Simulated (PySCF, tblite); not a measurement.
**C₃H₃BrF₃ radical: geometry, infrared bands and EPR parameters**

Wanted: the infrared bands and EPR parameters of C₃H₃BrF₃ radical (`FC(F)(F)[CH]CBr`), by calculation.

Programs: tblite 0.8.0 and PySCF 2.14.0, with density-fitted response routines of our own. Each step states its level of theory. These are calculated values for one molecule in the gas phase, unless marked as measured. Atoms count from 0, in the outputs and in this text.

## Step 1: Starting geometry

10 atoms, charge 0, multiplicity 2; geometry from: force field or distance geometry start.

Bonds of the start (Å): F0–C1 1.36, C1–F2 1.34, C1–F3 1.35, C1–C4 1.47, C4–C5 1.47, C5–Br6 1.94, C4–H7 1.08, C5–H8 1.09, C5–H9 1.10.

## Step 2: Optimising the geometry with GFN2-xTB

The job: settings as JSON, then the geometry in Å.

```
{"job": {"kind": "relax", "xc": "GFN2-xTB", "basis": "xTB"}, "charge": 0, "multiplicity": 2}
F     -1.761200    -0.226400     0.986200
C     -1.285300     0.129800    -0.234600
F     -1.301000     1.473100    -0.293200
F     -2.139300    -0.338100    -1.167000
C      0.078000    -0.395000    -0.423100
C      1.145600     0.141900     0.426800
Br     2.588800    -1.159700     0.503900
H      0.283100    -0.981200    -1.307700
H      1.581000     1.058700     0.022100
H      0.819200     0.301700     1.464000
```

On the command line:

```bash
> OMP_NUM_THREADS=1 python probes_run.py task.json out
```

The driver reads the jobs from task.json and runs them one after another.

Output:

```text
step      E/eV     max force
  0    -711.82303    0.714
  1    -711.84324    0.349
  2    -711.85676    0.230
  3    -711.86304    0.298
  4    -711.86935    0.249
  5    -711.87216    0.149
  6    -711.87403    0.138
  7    -711.87542    0.103
  8    -711.87665    0.094
  9    -711.87756    0.089
 10    -711.87818    0.075
 11    -711.87858    0.054
 12    -711.87888    0.044
 13    -711.87916    0.048
 14    -711.87942    0.051
 15    -711.87971    0.050
 16    -711.88004    0.058
 17    -711.88043    0.061
 18    -711.88083    0.063
 19    -711.88125    0.064
 20    -711.88174    0.064
 21    -711.88243    0.084
 22    -711.88345    0.098
 23    -711.88478    0.102
 24    -711.88601    0.086
 25    -711.88705    0.091
 26    -711.88826    0.114
 27    -711.88961    0.129
 28    -711.89133    0.132
 29    -711.89392    0.160
 30    -711.89838    0.208
 31    -711.90524    0.251
 32    -711.91257    0.336
 33    -711.90560    0.667
 34    -711.92822    0.405
 35    -711.93915    0.261
 36    -711.95639    0.458
 37    -711.96789    0.409
 38    -711.97931    0.258
 39    -711.98699    0.217
 40    -711.99613    0.280
 41    -712.00010    0.213
 42    -712.00579    0.144
 43    -712.00780    0.118
 44    -712.00936    0.136
 45    -712.01127    0.154
 46    -712.01618    0.233
 47    -712.02370    0.757
 48    -712.03591    0.437
 49    -712.05784    0.439
 50    -712.08175    0.398
 51    -712.07315    1.667
 52    -712.11143    0.506
 53    -712.12181    0.243
 54    -712.13274    0.247
 55    -712.14702    0.317
 56    -712.15551    0.329
 57    -712.16533    0.215
 58    -712.17164    0.153
 59    -712.17424    0.123
 60    -712.17530    0.089
 61    -712.17566    0.039
 62    -712.17574    0.023
 63    -712.17580    0.022
 64    -712.17592    0.033
 65    -712.17611    0.040
 66    -712.17643    0.043
 67    -712.17687    0.046
 68    -712.17734    0.052
 69    -712.17768    0.054
 70    -712.17796    0.046
 71    -712.17829    0.056
 72    -712.17860    0.053
 73    -712.17884    0.043
 74    -712.17904    0.035
 75    -712.17922    0.036
 76    -712.17936    0.028
 77    -712.17946    0.033
 78    -712.17955    0.032
 79    -712.17969    0.027
 80    -712.17995    0.054
 81    -712.18036    0.073
 82    -712.18093    0.088
 83    -712.18146    0.061
 84    -712.18189    0.036
 85    -712.18199    0.036
 86    -712.18211    0.035
 87    -712.18234    0.035
 88    -712.18255    0.038
 89    -712.18297    0.039
 90    -712.18343    0.048
 91    -712.18379    0.029
 92    -712.18394    0.030
 93    -712.18399    0.019
 94    -712.18404    0.027
 95    -712.18411    0.028
 96    -712.18420    0.027
 97    -712.18429    0.026
 98    -712.18437    0.022
 99    -712.18445    0.032
100    -712.18455    0.044
101    -712.18479    0.059
102    -712.18536    0.084
103    -712.18641    0.115
104    -712.18822    0.117
105    -712.19048    0.294
106    -712.19225    0.141
107    -712.19352    0.081
108    -712.19389    0.100
109    -712.19432    0.063
110    -712.19496    0.105
111    -712.19547    0.076
112    -712.19612    0.091
113    -712.19658    0.085
114    -712.19690    0.047
115    -712.19714    0.079
116    -712.19730    0.028
117    -712.19745    0.026
118    -712.19754    0.014
119    -712.19757    0.012
120    -712.19757    0.013
121    -712.19758    0.006
```

Hardware: 1 thread of Arm Neoverse V2, shared host.

Step by step: (not every step is listed)

```csv
step,energy from step 0 (eV),largest force (eV/Å)
0,0.0000,0.7142
1,-0.0202,0.3491
2,-0.0337,0.2302
3,-0.0400,0.2976
4,-0.0463,0.2493
5,-0.0491,0.1494
6,-0.0510,0.1385
7,-0.0524,0.1034
8,-0.0536,0.0945
18,-0.0578,0.0633
28,-0.0683,0.1319
38,-0.1563,0.2577
48,-0.2129,0.4372
58,-0.3486,0.1528
68,-0.3543,0.0525
78,-0.3565,0.0318
88,-0.3595,0.0378
98,-0.3613,0.0220
108,-0.3709,0.0995
116,-0.3743,0.0284
117,-0.3744,0.0260
118,-0.3745,0.0141
119,-0.3745,0.0116
120,-0.3745,0.0132
121,-0.3745,0.0057
```

Distances of close pairs at the start and the end, largest changes first:

```csv
bond,before (Å),after (Å),change (Å)
C5–Br6,1.945,3.213,+1.268
C4–C5,1.466,1.323,-0.144
C1–C4,1.473,1.499,+0.027
C5–H9,1.099,1.078,-0.021
F0–C1,1.358,1.338,-0.020
C5–H8,1.093,1.076,-0.017
C1–F3,1.348,1.344,-0.004
C4–H7,1.081,1.080,-0.001
```

The next job starts from the end point, and lists it.

## Step 3: Vibrational analysis with GFN2-xTB

The job: settings as JSON, then the geometry in Å.

```
{"job": {"kind": "ir", "xc": "GFN2-xTB", "basis": "xTB"}, "charge": 0, "multiplicity": 2}
F     -1.440691     0.199534     1.164660
C     -1.257430     0.069111    -0.153991
F     -2.095846     0.938181    -0.747319
F     -1.693604    -1.158385    -0.485956
C      0.161647     0.287976    -0.586112
C      1.134021     0.576420     0.262803
Br     1.799018    -2.494971     0.931047
H      0.308002     0.177860    -1.650009
H      2.143721     0.725360    -0.077034
H      0.950044     0.683567     1.319384
```

Output:

```text
mode    cm-1     km/mol
  1      15.3      0.77
  2      17.5      0.48
  3      54.8      0.40
  4      77.6      1.22
  5     243.0      0.54
  6     292.2      0.16
  7     396.3     12.50
  8     456.1      6.91
  9     497.5     24.53
 10     579.1     16.15
 11     680.1      0.73
 12     785.1      0.84
 13     908.4      0.34
 14     988.4     78.90
 15     996.3     12.00
 16    1042.0    349.43
 17    1076.5    241.19
 18    1186.6    158.72
 19    1250.5     39.72
 20    1386.1      9.53
 21    1681.4     57.93
 22    3098.2      2.32
 23    3109.3      4.29
 24    3147.2      1.93
```

Hardware: 1 thread of Arm Neoverse V2, shared host.

The strongest bands and the atoms that carry them (share of the mass-weighted mode):

```csv
cm⁻¹,km/mol,atoms
498,24.5,"F0 31 %, F2 17 %, F3 17 %, C4 11 %"
579,16.1,"C4 22 %, F3 21 %, F2 21 %, F0 11 %"
988,78.9,"H8 21 %, H7 21 %, H9 16 %, C1 15 %"
1042,349.4,"C1 70 %, F2 11 %, F3 11 %"
1076,241.2,C1 62 %
1187,158.7,"C1 63 %, H7 17 %"
1250,39.7,"H7 55 %, C4 15 %, C5 11 %"
1681,57.9,"C4 51 %, C5 42 %"
```

The optimised geometry no longer has the bonds of the starting formula, so what follows describes that rearranged structure.

## Step 4: g tensor and hyperfine couplings: B3LYP/def2-TZVP-core+pcH-1

Same as in step 3 but for these lines:

```diff
@@ -1,2 +1,2 @@
-{"job": {"kind": "ir", "xc": "GFN2-xTB", "basis": "xTB"}, "charge": 0, "multiplicity": 2}
+{"job": {"kind": "epr", "basis": "pcH-1"}, "charge": 0, "multiplicity": 2}
 F     -1.440691     0.199534     1.164660
```

Level: UKS B3LYP, def2-TZVP-core on Br, pcH-1 on C F H, non-relativistic, mean-field spin-orbit, GIAO.

Output:

```text
UKS, coarse grid
  cycle   1  E = -2989.64446965  |g| = 1.69e+00
  cycle   2  E = -2989.45071289  |g| = 1.19e+00
  cycle   3  E = -2989.70015045  |g| = 6.31e-01
  cycle   4  E = -2989.82110184  |g| = 1.26e-01
  cycle   5  E = -2989.82522292  |g| = 4.60e-02
  cycle   6  E = -2989.82622925  |g| = 1.22e-02
  cycle   7  E = -2989.82629449  |g| = 3.31e-03
  cycle   8  E = -2989.82629951  |g| = 1.20e-03
  cycle   9  E = -2989.82630335  |g| = 7.36e-04
UKS, final grid
  cycle   1  E = -2989.82627522  |g| = 7.59e-04
  cycle   2  E = -2989.82627671  |g| = 9.62e-04
  cycle   3  E = -2989.82627752  |g| = 4.21e-04
  cycle   4  E = -2989.82627895  |g| = 3.86e-04
  cycle   5  E = -2989.82628263  |g| = 2.62e-04
  cycle   6  E = -2989.82628386  |g| = 1.91e-04
  cycle   7  E = -2989.82628434  |g| = 8.78e-05
  cycle   8  E = -2989.82628443  |g| = 7.17e-05
  cycle   9  E = -2989.82628445  |g| = 2.01e-05
  cycle  10  E = -2989.82628445  |g| = 9.08e-06
E = -2989.82628445 Eh   <S^2> = 0.7532 (exact 0.7500)
g shifts (ppm)      1          2          3
  rmc          -292       -292       -292
  gc            -45         75         74
  oz_so          31    2123877    2288552
  total        -304    2123661    2288339
hyperfine (MHz)  atom isotope    a_iso     a_fc   dipolar eigenvalues
    0   19F      -0.87      -0.87     -1.44     -0.60      2.04
    1   13C      -4.36      -4.36     -0.51     -0.16      0.67
    2   19F       8.89       8.89     -6.90     -6.27     13.16
    3   19F       1.70       1.70     -6.00     -3.90      9.91
    4   13C       9.23       9.23    -10.06     -9.68     19.74
    5   13C       6.26       6.26     -2.71     -1.69      4.40
    6  79Br     -99.55     -99.55   -683.23   -682.66   1365.88
    7    1H      -6.72      -6.72     -5.29     -0.37      5.66
    8    1H       0.78       0.78     -3.35     -0.91      4.26
    9    1H       2.45       2.45     -3.47     -1.09      4.56
```

Run time: 1.8 min. Hardware: 1 thread of Arm Neoverse V2, shared host; peak memory 1.2 GiB.

Principal g values 2.00202, 4.12598, 4.29066; g(iso) = 3.47288, against 2.00232 for a free electron. They are not to be trusted: the run shows nearly degenerate orbitals, where second-order g theory doesn't apply.

Hyperfine couplings, nucleus by nucleus at this fixed geometry (no averaging over rotations):

```csv
nuclei,isotope,a(iso) (MHz),"a(iso) (G, at g = 2.0023)",largest dipolar term (MHz)
Br6,79Br,-99.5,-35.5,1365.9
C4,13C,9.2,3.3,19.7
F2,19F,8.9,3.2,13.2
H7,1H,-6.7,-2.4,5.7
C5,13C,6.3,2.2,4.4
C1,13C,-4.4,-1.6,0.7
H9,1H,2.5,0.9,4.6
F3,19F,1.7,0.6,9.9
F0,19F,-0.9,-0.3,2.0
H8,1H,0.8,0.3,4.3
```

Mulliken spin populations:

```csv
atom,value (e)
F0,0.00
C1,-0.01
F2,0.00
F3,0.00
C4,0.11
C5,-0.01
Br6,0.91
H7,0.00
H8,0.00
H9,0.00
```

Orbitals, density, ELF and potential are computed afterwards from the orbital file.

ELF in a plane through or near 4 of the atoms.

Ten even steps from '0' (0.00) to '9' (1.00):
```
0000000000000000000000000000
0000000000000000000000000000
0000000000000000000000000000
0000000000000000000000000000
0000000000001110000000000000
0000004786423553100000000000
0000049999755775100332100000
0000059999847975104887410000
0000015998347866525638720000
0000000355358659847758731000
0000110002466457262445420000
0014565420022112345100000000
0136788764200001255420000000
0147884337730001477641000000
0136863327863001345320000000
0014676678864000000000000000
0002356788752000000000000000
0000134555421000000000000000
0000000111000000000000000000
0000000000000000000000000000
```
The map spans 10.0 Å across and 9.4 Å up, centred on the molecule. Atoms in the plane (x, y in Å): C1 (1.2, -0.2), F2 (2.3, 0.6), C5 (-1.0, 0.7), H8 (-1.9, 1.2).

log10 of the density (e/Å³) in the same plane.

Ten even steps from '0' (-4.0) to '9' (1.5):
```
0000000000000000000000000000
0000000000000000000000000000
0000000000000000000000000000
0000000111111111000000000000
0000011223333322210000000000
0000123444444443323333210000
0000134566655554444554421000
0001234677777766556777643100
0001234667897776667898754100
0011234556777777777898654100
0123344455566667797766543000
1234455555555556777654431000
1234566665544445677654310000
2345677876654345566654300000
2345678887654334455543200000
1234566776544222333321000000
1234455665543210011000000000
0123344444432110000000000000
0001223333221000000000000000
0000111121110000000000000000
```
The map spans 10.0 Å across and 9.4 Å up, centred on the molecule. Atoms in the plane (x, y in Å): C1 (1.2, -0.2), F2 (2.3, 0.6), C5 (-1.0, 0.7), H8 (-1.9, 1.2).

On the surface of density 0.002 e/bohr³ the electrostatic potential runs from -0.58 V near F3 to 1.51 V near H7.

The spin density lies nearest to Br6 87 %; C4 8 %.

## Step 5: Summary of results

```
                                                                  quantity                                            value
                                 strongest single infrared mode (GFN2-xTB)                            1042 cm⁻¹, 349 km/mol
                                              zero-point energy (GFN2-xTB)                                    34.3 kcal/mol
                                                            g(iso) (B3LYP)                                          3.47288
                                                                      ⟨S²⟩                               0.753 (exact 0.75)
                                                            largest a(iso)                           79Br on Br6, -99.5 MHz
potential on the surface of density 0.002 e/bohr³, 1st and 99th percentile                               -0.58 V and 1.51 V
                                             property runs in this session  1, of which 0 failed and 1 gave unsound results
```

What this shows: The optimisation took 121 steps and gained 0.375 eV; among the close pairs (by a distance rule), C5–Br6 changed most, from 1.945 to 3.213 Å. All 24 modes are real, so the xTB geometry is a minimum. The strongest single mode, at 1042 cm⁻¹, moves mainly C1. GFN2-xTB is a fitted tight-binding method: band positions and strengths are rough. Its intensities can rank the bands wrongly. The structure rearranged or came apart on optimisation; the results belong to the end geometry, not to the formula as drawn. Br6 carries the largest spin population, 0.91 e. The isotropic g lies 1470.6 ppt above the free-electron value. These values are not to be trusted: the run shows nearly degenerate orbitals, where second-order g theory doesn't apply. The hyperfine terms hold no scalar relativity, which the heavier nuclei need. Their spin-orbit part is missing too, as the state is near-degenerate. These values are for one conformer; the search (at its own cheap level) found 1 more, at 0.50 kcal/mol, and measured spectra average over such forms.
